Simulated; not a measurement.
# Ge8Mo3W: properties of a relaxed candidate

The task, for Ge8Mo3W: see whether it has a gap, which orbitals make up the states near it and how charge is shared, tighten the relaxation and test it by its phonons.

Computed with an electronic-structure code (DFT PBE, scalar-relativistic, plane waves, PAW, unless a step's input says otherwise).

1 further run of the same task is left out (set aside as unsound or not needed).

## (1) The system as given

The structure is tetragonal, space group P4/mmm (No. 123). The conventional cell has a = 4.721 Å, b = 4.721 Å, c = 8.287 Å, α = 90.00°, β = 90.00°, γ = 90.00°. Around Ge (site symmetry 4mm) lie 5 Ge at 2.68 to 2.77 Å and 5 Mo at 2.71 to 2.80 Å. Around Ge (site symmetry 2mm) lie 5 Ge at 2.69 to 2.78 Å and 3 Mo at 2.72 to 2.80 Å and 2 W at 2.72 Å. Ge (site symmetry 4mm) has 5 Ge at 2.67 to 2.78 Å and 4 Mo at 2.71 Å and 1 W at 2.81 Å as nearest neighbours. Mo (site symmetry 4/mmm) is surrounded by 10 Ge at 2.72 to 2.80 Å. Mo (site symmetry mmm) has 10 Ge at 2.71 to 2.80 Å as nearest neighbours. W (site symmetry 4/mmm) has 10 Ge at 2.72 to 2.81 Å as nearest neighbours.

Coordinates:

```
CELL_PARAMETERS angstrom
4.72134 0.00000 0.00000
0.00000 4.72134 0.00000
0.00000 0.00000 8.28665
ATOMIC_POSITIONS crystal
Ge 0.00000 0.00000 0.33821
Ge 0.00000 0.50000 0.83775
Ge 0.50000 0.00000 0.83775
Ge 0.50000 0.50000 0.33864
Ge 0.00000 0.00000 0.66179
Ge 0.00000 0.50000 0.16225
Ge 0.50000 0.00000 0.16225
Ge 0.50000 0.50000 0.66136
Mo 0.00000 0.00000 0.00000
Mo 0.00000 0.50000 0.50000
Mo 0.50000 0.00000 0.50000
W 0.50000 0.50000 0.00000
```

It is the end of an earlier relaxation with the same method, from a generated guess; it is a trial structure. At a tolerance of 0.05 Å it has space group P4/mmm (No. 123); it has 15.39 Å³/atom, an uncorrected energy of -0.09 eV/atom over the elements.

## (2) Static run: bands, density of states and charges

input.yaml

```yaml
crystal:
  lattice:
    - [4.7213432, 0.0, 0.0]
    - [0.0, 4.7213432, 0.0]
    - [0.0, 0.0, 8.2866493]
  atoms:
    - { symbol: Ge, position: [0.0, 0.0, 0.338208] }
    - { symbol: Ge, position: [0.0, 0.5, 0.837749] }
    - { symbol: Ge, position: [0.5, 0.0, 0.837749] }
    - { symbol: Ge, position: [0.5, 0.5, 0.338637] }
    - { symbol: Ge, position: [0.0, 0.0, 0.661792] }
    - { symbol: Ge, position: [0.0, 0.5, 0.162251] }
    - { symbol: Ge, position: [0.5, 0.0, 0.162251] }
    - { symbol: Ge, position: [0.5, 0.5, 0.661363] }
    - { symbol: Mo, position: [0.0, 0.0, 0.0] }
    - { symbol: Mo, position: [0.0, 0.5, 0.5] }
    - { symbol: Mo, position: [0.5, 0.0, 0.5] }
    - { symbol: W, position: [0.5, 0.5, 0.0] }
basis:
  ecutwfc: 420
kpoints:
  mp_grid: { grid: [8, 8, 6] }
  band_path:
    path:
      - [[0.0, 0.0, 0.0], [0.0, 0.5, 0.0], [0.5, 0.5, 0.0], [0.0, 0.0, 0.0], [0.0, 0.0, 0.5], [0.0, 0.5, 0.5], [0.5, 0.5, 0.5], [0.0, 0.0, 0.5]]
      - [[0.0, 0.5, 0.0], [0.0, 0.5, 0.5]]
      - [[0.5, 0.5, 0.0], [0.5, 0.5, 0.5]]
    npoints: 10
hamiltonian:
  xc: pbe
scf:
  occupations: { method: gaussian, width: 0.1 }
  n_extra_bands: 30
output:
  forces: true
  stress: true
  eigenvalues: true
  populations: true
  dos: { projected: true, de: 0.02, nscf_kmesh: { grid: [10, 10, 8] } }
  bader: false
  write_density: true
  write_potential: true
  elf: true
  volumetric_format: npy
```

On the command line:

```sh
> dft run input.yaml --threads 4 --pin off --max-ram 8192MiB --backend cpu --events-out ev --progress --plain --runs-dir out
```

Output:

```text
Warning: RAYON_NUM_THREADS=4 ignored (pool sized by the plan → 4); use --threads N
scf.n_extra_bands = 30 over 84 filled bands (N_el = 168.0): the run solves 114 bands
Engine: dft, aarch64-unknown-linux-gnu
Pseudopotentials: kind: paw
Pseudopotential: Ge, paw, valence charge 14, recommended cutoff 420 eV (normal), Ge.paw
Pseudopotential: Mo, paw, valence charge 14, recommended cutoff 420 eV (normal), Mo.paw
Pseudopotential: W, paw, valence charge 14, recommended cutoff 420 eV (normal), W.paw
Functional definition: PBE
  parameter kappa = 0.804
  parameter beta = 0.06672455060314922
  exchange = pbe_x(kappa = kappa, mu = beta*pi^2/3)
  correlation = pbe_c(beta = beta)
Crystal: 12 atoms, lattice volume = 184.718 Å³
Basis set: ecut = 420 eV, 3595 PW (Γ), exchange–correlation on 64×64×120 points (8 copies of the dense FFT grid, shifted against one another)
Bands: 114, of which v1, the nominal top of the filled ones, is band 84 counted from 1 (83 counted from 0)
Symmetry: 16 space group operations
Space group: P4/mmm (ITA 123), of the structure as read, at distance tolerance 5.7e-5 Å
k-points: 60 of 384
Non-local potential: Ge, projectors of the file, l = 0: 2, l = 1: 2, l = 2: 3, l = 3: 1
Non-local potential: Mo, projectors of the file, l = 0: 3, l = 1: 2, l = 2: 2, l = 3: 1
Non-local potential: W, projectors of the file, l = 0: 3, l = 1: 2, l = 2: 2, l = 3: 1
PAW form: soft (Blöchl's): semilocal exchange-correlation on the pseudo side does not see the compensation charge
PAW one-centre angular grid: Ge, 590 points (default); XC on 64 Gauss nodes
PAW one-centre angular grid: Mo, 590 points (default); XC on 64 Gauss nodes
PAW one-centre angular grid: W, 590 points (default); XC on 64 Gauss nodes
Initial density: superposition of atomic densities (neutral atoms: chi_scale 0, normalization atom), corrected by the library's trained network
Initial wavefunctions: pseudopotential atomic-orbital guess
Functional: x = pbe(κ = 0.804, μ = 0.2195149727645171), c = pbe(β = 0.06672455060314922)
SCF iter   1: F=—  HF=-59613.807715 eV  |F-HF|=—  |Δ(HF+E_count)|=         —  Δρ=3.13e-3  dr2=1.75e-2  ethr=1.77e-3  ⟨swp⟩=5.0  Hψ=27555  notcnv=0  defer=257
preconditioner: auto → Kerker (q_TF=auto, 2.685 Å⁻¹)  [metal: Δε(μ)=0.028 eV  Ē_g=21.112 eV  σ=0.100 eV  W_gap=0.16  n_scr=58 (ndim 8)  ℏωp=31.9 eV  f_vac=0.000  D(μ)=2.99/eV (n_scr^D=16)]
SCF iter   2: F=—  HF=-59613.808815 eV  |F-HF|=—  |Δ(HF+E_count)|=   1.10e-3  Δρ=1.82e-3  dr2=6.68e-3  ethr=1.04e-5  ⟨swp⟩=1.0  Hψ=7920  notcnv=0  defer=319
SCF iter   3: F=—  HF=-59613.809123 eV  |F-HF|=—  |Δ(HF+E_count)|=   3.08e-4  Δρ=3.17e-4  dr2=3.47e-4  ethr=3.98e-6  ⟨swp⟩=2.0  Hψ=6904  notcnv=0  defer=319
SCF iter   4: F=—  HF=-59613.809008 eV  |F-HF|=—  |Δ(HF+E_count)|=   1.15e-4  Δρ=1.37e-4  dr2=5.26e-5  ethr=2.06e-7  ⟨swp⟩=2.0  Hψ=9568  notcnv=0  defer=319
SCF iter   5: F=—  HF=-59613.809286 eV  |F-HF|=—  |Δ(HF+E_count)|=   2.78e-4  Δρ=4.27e-5  dr2=3.76e-6  ethr=3.13e-8  ⟨swp⟩=2.4  Hψ=9944  notcnv=0  defer=319
SCF iter   6: F=—  HF=-59613.809286 eV  |F-HF|=—  |Δ(HF+E_count)|=   3.22e-7  Δρ=8.46e-6  dr2=5.19e-7  ethr=2.24e-9  ⟨swp⟩=2.0  Hψ=6475  notcnv=0  defer=319
SCF iter   7: F=-59613.809286 eV  HF=-59613.809286 eV  |F-HF|=3.72e-8  |Δ(HF+E_count)|=   5.63e-8  Δρ=2.27e-6  dr2=4.26e-8  ethr=5.95e-11  ⟨swp⟩=12.3  Hψ=44968  notcnv=0
SCF 1 converged in 7 iterations: F = -59613.809286 eV  dr2 = 4.26e-8
NSCF: frozen V_eff on 93 k-points
NSCF: frozen V_eff on 105 k-points
SCF converged after 7 iterations
Free energy (F): -59613.809286 eV
Harris-Foulkes:  -59613.809286 eV  (|F-HF|=3.72e-8)
Internal energy: -59613.793950 eV  (E = F + TS)
E sigma→0 (E₀):  -59613.801618 eV
Entropy (-TS):   -0.015336 eV (-1.278 meV/atom)
Fermi energy:    16.760043 eV
--- Per-component energies (eV) ---
  E_band       = -788.516741
  E_kinetic    = 2677.717098
  E_local      = -18645.879285  (includes V_loc(G=0)·N_el)
  E_nonlocal   = 3782.168284
  E_hartree    = 7957.568963
  E_xc         = -1429.419868
  E_vxc        = -1453.508991  (∫ρ·V_xc dr)
  E_paw        = -34328.654280  (= ΣΔE_a)
  E_vpaw       = -3064.150069  (= ΣTr[D̂ρ^β])
  E_aug_tail   = 0.002742  (compensation charges beyond the density's cutoff)
  E_ewald      = -19627.297605
  E_smearing   = -0.015336  (= −TS)
  E_closure    = 0.000000  (closes the sum)
  Σ components = -59613.809286   (vs F -59613.809286, Δ=0.00e0)
--- Forces (eV/Å), atoms counted from 1 ---
  atom   1  Ge     0.00000000     0.00000000    -0.00079097
  atom   2  Ge     0.00000000     0.00000000     0.00021784
  atom   3  Ge     0.00000000     0.00000000     0.00021784
  atom   4  Ge     0.00000000     0.00000000    -0.00000387
  atom   5  Ge     0.00000000     0.00000000     0.00079097
  atom   6  Ge     0.00000000     0.00000000    -0.00021784
  atom   7  Ge     0.00000000     0.00000000    -0.00021784
  atom   8  Ge     0.00000000     0.00000000     0.00000387
  atom   9  Mo    -0.00000000     0.00000000     0.00000000
  atom  10  Mo     0.00000000    -0.00000000     0.00000000
  atom  11  Mo    -0.00000000     0.00000000     0.00000000
  atom  12  W      0.00000000     0.00000000     0.00000000
  max |Σ_I F_I| component: 5.20e-18 eV/Å
--- Stress (GPa, compression-positive) ---
       -0.002717       0.000000       0.000000
        0.000000      -0.002717       0.000000
        0.000000       0.000000      -0.005248
  P = ⅓ Tr σ = -0.0036 GPa (-0.036 kbar)
--- Band table (eV; the first three rows and the last of 60) ---
  k-point 0: bands = ["-57.1673", "-44.1161", "-44.0972", "-44.0774", "-21.4684", "-21.4684", "-21.4149", "-18.3071", "-18.3071", "-18.2702", "-18.2702", "-18.2133", "-18.2065", "-18.1760", "-18.1702", "-18.1702", "-7.9808", "-7.9465", "-7.9465", "-7.9375", "-7.9339", "-7.9333", "-7.9246", "-7.9239", "-7.9239", "-7.9234", "-7.9192", "-7.9070", "-7.9070", "-7.9031", "-7.8857", "-7.8837", "-7.8837", "-7.8827", "-7.8814", "-7.8769", "-7.8534", "-7.8449", "-7.8442", "-7.8442", "-7.8379", "-7.8379", "-7.8370", "-7.8318", "-7.8266", "-7.8247", "-7.8204", "-7.8083", "-7.8059", "-7.8059", "-7.8021", "-7.8018", "-7.8018", "-7.8010", "-7.7935", "-7.7858", "3.2943", "5.0398", "6.3491", "7.2655", "7.3305", "10.4823", "10.4844", "10.8566", "10.8566", "10.8822", "11.5738", "11.5738", "11.9678", "12.7264", "12.8536", "13.9674", "14.0936", "14.0936", "14.1981", "14.4968", "14.4968", "15.2209", "15.6137", "15.6137", "16.2804", "16.2804", "16.3736", "16.3736", "17.1633", "17.3227", "18.5846", "18.7681", "18.8937", "18.8955", "19.3769", "19.4363", "19.6671", "19.6752", "20.0643", "20.0643", "20.2860", "20.2860", "20.2865", "20.8547", "20.9220", "21.4226", "21.6460", "21.6460", "21.8633", "22.4834", "22.4834", "23.2076", "24.0259", "24.0389", "24.9767", "25.2251", "25.2251", "25.4365"]
  k-point 1: bands = ["-57.1673", "-44.1161", "-44.0972", "-44.0774", "-21.4684", "-21.4684", "-21.4149", "-18.3071", "-18.3071", "-18.2702", "-18.2702", "-18.2129", "-18.2070", "-18.1760", "-18.1702", "-18.1702", "-7.9770", "-7.9445", "-7.9445", "-7.9360", "-7.9334", "-7.9317", "-7.9253", "-7.9226", "-7.9222", "-7.9222", "-7.9198", "-7.9113", "-7.9108", "-7.9108", "-7.8902", "-7.8884", "-7.8884", "-7.8858", "-7.8796", "-7.8738", "-7.8456", "-7.8443", "-7.8398", "-7.8398", "-7.8375", "-7.8341", "-7.8341", "-7.8316", "-7.8268", "-7.8247", "-7.8204", "-7.8078", "-7.8076", "-7.8076", "-7.8035", "-7.8035", "-7.8025", "-7.8016", "-7.7940", "-7.7888", "3.3595", "4.7645", "6.7137", "7.2796", "7.3469", "10.2107", "10.3382", "10.3532", "10.8928", "10.8928", "11.5067", "11.5067", "12.6892", "13.0250", "13.1275", "13.9797", "14.1838", "14.2044", "14.2044", "14.5491", "14.5491", "15.2639", "15.5096", "15.5096", "15.7800", "15.7800", "16.9544", "16.9544", "17.1636", "17.3210", "18.0346", "18.0989", "18.5846", "18.6254", "18.7893", "18.8936", "19.8659", "19.8659", "20.0554", "20.1263", "20.2140", "20.2140", "20.8478", "21.1077", "21.4730", "21.4869", "21.9630", "22.0095", "22.0095", "22.2504", "22.2504", "23.6130", "23.7801", "24.3884", "25.1517", "25.2323", "25.2323", "25.6597"]
  k-point 2: bands = ["-57.1673", "-44.1161", "-44.0972", "-44.0774", "-21.4684", "-21.4684", "-21.4149", "-18.3071", "-18.3071", "-18.2702", "-18.2702", "-18.2116", "-18.2082", "-18.1760", "-18.1702", "-18.1702", "-7.9666", "-7.9390", "-7.9390", "-7.9351", "-7.9318", "-7.9282", "-7.9271", "-7.9252", "-7.9221", "-7.9204", "-7.9204", "-7.9194", "-7.9162", "-7.9162", "-7.8981", "-7.8981", "-7.8965", "-7.8920", "-7.8770", "-7.8710", "-7.8427", "-7.8388", "-7.8312", "-7.8309", "-7.8309", "-7.8302", "-7.8272", "-7.8255", "-7.8255", "-7.8247", "-7.8204", "-7.8124", "-7.8124", "-7.8085", "-7.8085", "-7.8066", "-7.8038", "-7.8036", "-7.7961", "-7.7949", "3.5514", "4.3014", "7.3092", "7.3808", "7.4463", "9.2478", "10.0939", "10.1364", "10.9975", "10.9975", "11.3449", "11.3449", "13.6660", "13.7238", "13.7823", "14.0116", "14.1481", "14.4905", "14.4905", "14.7057", "14.7057", "15.2342", "15.2342", "15.2637", "15.3255", "15.3255", "17.0185", "17.0241", "17.1645", "17.3297", "17.6457", "17.6457", "17.7088", "17.9175", "18.5846", "18.8935", "19.1557", "19.1557", "20.2602", "20.4576", "20.5449", "20.5449", "21.1336", "21.6047", "21.6569", "21.6569", "21.7336", "22.0675", "22.2521", "22.7807", "22.7807", "23.2531", "24.4333", "24.4333", "24.6755", "25.3670", "25.7108", "26.2758"]
  k-point 59: bands = ["-57.1672", "-44.1159", "-44.0872", "-44.0872", "-21.4719", "-21.4719", "-21.4133", "-18.3316", "-18.3272", "-18.2734", "-18.2734", "-18.2074", "-18.1905", "-18.1905", "-18.1579", "-18.1535", "-7.9529", "-7.9527", "-7.9527", "-7.9507", "-7.9491", "-7.9378", "-7.9359", "-7.9359", "-7.9282", "-7.9261", "-7.9261", "-7.9244", "-7.9239", "-7.9239", "-7.9222", "-7.9217", "-7.8747", "-7.8677", "-7.8671", "-7.8671", "-7.8534", "-7.8426", "-7.8417", "-7.8417", "-7.8343", "-7.8308", "-7.8308", "-7.8269", "-7.8173", "-7.8135", "-7.8132", "-7.8132", "-7.8116", "-7.8018", "-7.8018", "-7.8018", "-7.7874", "-7.7867", "-7.7867", "-7.7851", "6.7523", "6.7523", "6.7786", "6.8195", "7.1012", "7.2545", "7.2545", "7.2941", "11.5496", "12.0243", "12.0664", "12.0664", "12.3593", "12.4318", "12.4318", "12.4706", "14.5211", "14.5448", "14.5571", "14.5571", "14.6233", "14.6430", "14.6430", "14.6445", "16.6265", "16.6344", "16.7257", "16.7257", "18.5435", "18.5435", "18.5874", "18.8147", "19.3273", "19.5583", "19.5702", "19.5702", "20.1920", "20.2310", "20.2310", "20.2319", "20.3202", "20.3878", "20.3934", "20.3934", "22.8040", "22.8784", "22.8784", "23.1888", "23.1888", "23.2122", "23.2128", "23.2680", "23.3474", "23.9267", "23.9267", "23.9606", "26.0325", "26.1413"]
--- Löwdin populations: 12 sites ---
  site symbol       q [e]
     0     Ge     13.9750
     1     Ge     14.0078
     2     Ge     14.0078
     3     Ge     13.9822
     4     Ge     13.9750
     5     Ge     14.0078
     6     Ge     14.0078
     7     Ge     13.9822
     8     Mo     13.9461
     9     Mo     13.9456
    10     Mo     13.9456
    11      W     13.7389
  spilling = 0.002847 (of n_electrons = 168.000000)
```

It took 72 s on 4 threads of Arm Neoverse V2, shared host; peak memory 1.8 GiB.

By site:

```tsv
atom	Löwdin electrons
Ge1	13.97
Ge2	14.01
Ge3	14.01
Ge4	13.98
Ge5	13.97
Ge6	14.01
Ge7	14.01
Ge8	13.98
Mo9	13.95
Mo10	13.95
Mo11	13.95
W12	13.74
```

The Löwdin counts miss 0.48 of the 168 electrons, which the atomic orbitals do not span, so they are no charges.

From bands.tsv, the levels nearest the Fermi level at the path's corners, in eV from the Fermi level:

```tsv
point	band 81	band 82	band 83	band 84	band 85	band 86	band 87	band 88
Γ	-0.48	-0.48	-0.39	-0.39	0.40	0.56	1.82	2.01
X	-1.51	-1.43	-0.59	-0.51	0.39	0.53	1.22	1.38
M	-0.27	-0.27	-0.18	-0.18	1.65	1.65	1.80	1.93
Γ	-0.48	-0.48	-0.39	-0.39	0.40	0.56	1.82	2.01
Z	-1.79	-1.79	-0.29	-0.25	0.41	0.56	0.60	0.74
R	-1.75	-1.75	-1.75	-1.74	1.29	1.31	1.37	1.42
A	-0.13	-0.13	-0.03	-0.03	1.78	1.78	1.83	2.06
Z	-1.79	-1.79	-0.29	-0.25	0.41	0.56	0.60	0.74
X	-1.51	-1.43	-0.59	-0.51	0.39	0.53	1.22	1.38
R	-1.75	-1.75	-1.75	-1.74	1.29	1.31	1.37	1.42
M	-0.27	-0.27	-0.18	-0.18	1.65	1.65	1.80	1.93
A	-0.13	-0.13	-0.03	-0.03	1.78	1.78	1.83	2.06
```

Counts of states by energy window (eV from the Fermi level), total and by projection:

| from | to | total | Ge 4s | Ge 4p | Mo 4d | W 5d |
| --- | --- | --- | --- | --- | --- | --- |
| -8 | -7 | 2.16 | 1.10 | 0.55 | 0.34 | 0.12 |
| -7 | -6 | 1.41 | 0.54 | 0.51 | 0.21 | 0.07 |
| -6 | -5 | 4.27 | 0.22 | 2.86 | 0.68 | 0.25 |
| -5 | -4 | 4.11 | 0.45 | 2.39 | 0.81 | 0.28 |
| -4 | -3 | 5.39 | 0.59 | 2.39 | 1.55 | 0.55 |
| -3 | -2 | 11.59 | 0.53 | 4.22 | 4.93 | 1.55 |
| -2 | -1 | 10.30 | 0.29 | 3.69 | 4.67 | 1.36 |
| -1 | 0 | 4.02 | 0.11 | 0.63 | 2.49 | 0.73 |
| 0 | 1 | 3.59 | 0.55 | 0.85 | 1.67 | 0.43 |
| 1 | 2 | 9.43 | 1.32 | 1.89 | 4.69 | 1.27 |
| 2 | 3 | 5.41 | 0.74 | 1.83 | 1.80 | 0.77 |
| 3 | 4 | 8.50 | 1.02 | 3.50 | 1.94 | 0.74 |
| 4 | 5 | 6.24 | 0.46 | 3.11 | 0.99 | 0.46 |
| 5 | 6 | 6.26 | 0.28 | 3.34 | 0.73 | 0.33 |

Below -8 eV lie 125 or so more states.

Density in a lattice plane of the grid's cell (edges 4.72 and 8.29 Å, at 0.500 of the third edge), which holds Ge and Mo and W.

Ten even steps from ' ' (0.26 e/Å³) to '@' (46.78 e/Å³):
```
              ..            
..                          
@@--                      --
==..                      ..
                            
            ..==..          
            --@@--          
              ..            
..                          
....                      ..
..                          
              ..            
            --@@--          
            ..==..          
                            
==..                      ..
@@--                      --
..                          
              ..            
            ..  ..          
```
Columns run along the first of these edges and rows up along the second, over one cell in 14 and 20 even steps from the bottom left corner. Atoms in the plane (fractional): Ge at (0.00, 0.84), Ge at (0.50, 0.34), Ge at (0.00, 0.16), Ge at (0.50, 0.66), Mo at (0.00, 0.50), W at (0.50, 0.00).

ELF in the same plane.

Ten even steps from ' ' (0.00) to '@' (0.74):
```
====++++--##@@##@@##--++++==
..--++##++--++**++--++##++--
    --****==------==****--  
  ..==++****######****++==..
==++++++++++++==++++++++++++
##****++++==..  ..==++++****
----==**++--      --++**==--
**++--==**++--..--++**==--++
@@@@%%--++++======++++--%%@@
--%%@@==--==========--==@@%%
@@@@%%--++++======++++--%%@@
**++--==**++--..--++**==--++
----==**++--      --++**==--
##****++++==..  ..==++++****
==++++++++++++==++++++++++++
  ..==++****######****++==..
    --****==------==****--  
..--++##++--++**++--++##++--
====++++--##@@##@@##--++++==
======----@@++  ++@@----====
```
Columns run along the first of these edges and rows up along the second, over one cell in 14 and 20 even steps from the bottom left corner. Atoms in the plane (fractional): Ge at (0.00, 0.84), Ge at (0.50, 0.34), Ge at (0.00, 0.16), Ge at (0.50, 0.66), Mo at (0.00, 0.50), W at (0.50, 0.00).

Both are smooth fields of the valence electrons: close to the nuclei they are not physical.

The highest ELF values outside the cores: 0.56 on the Ge–W line, 1.2 Å from Ge; 0.54 on the Ge–Mo line, 1.2 Å from Ge; 0.51 beside Ge, off the lines to its neighbours, 1.2 Å from Ge.

(Continued in part 2 of 2.)
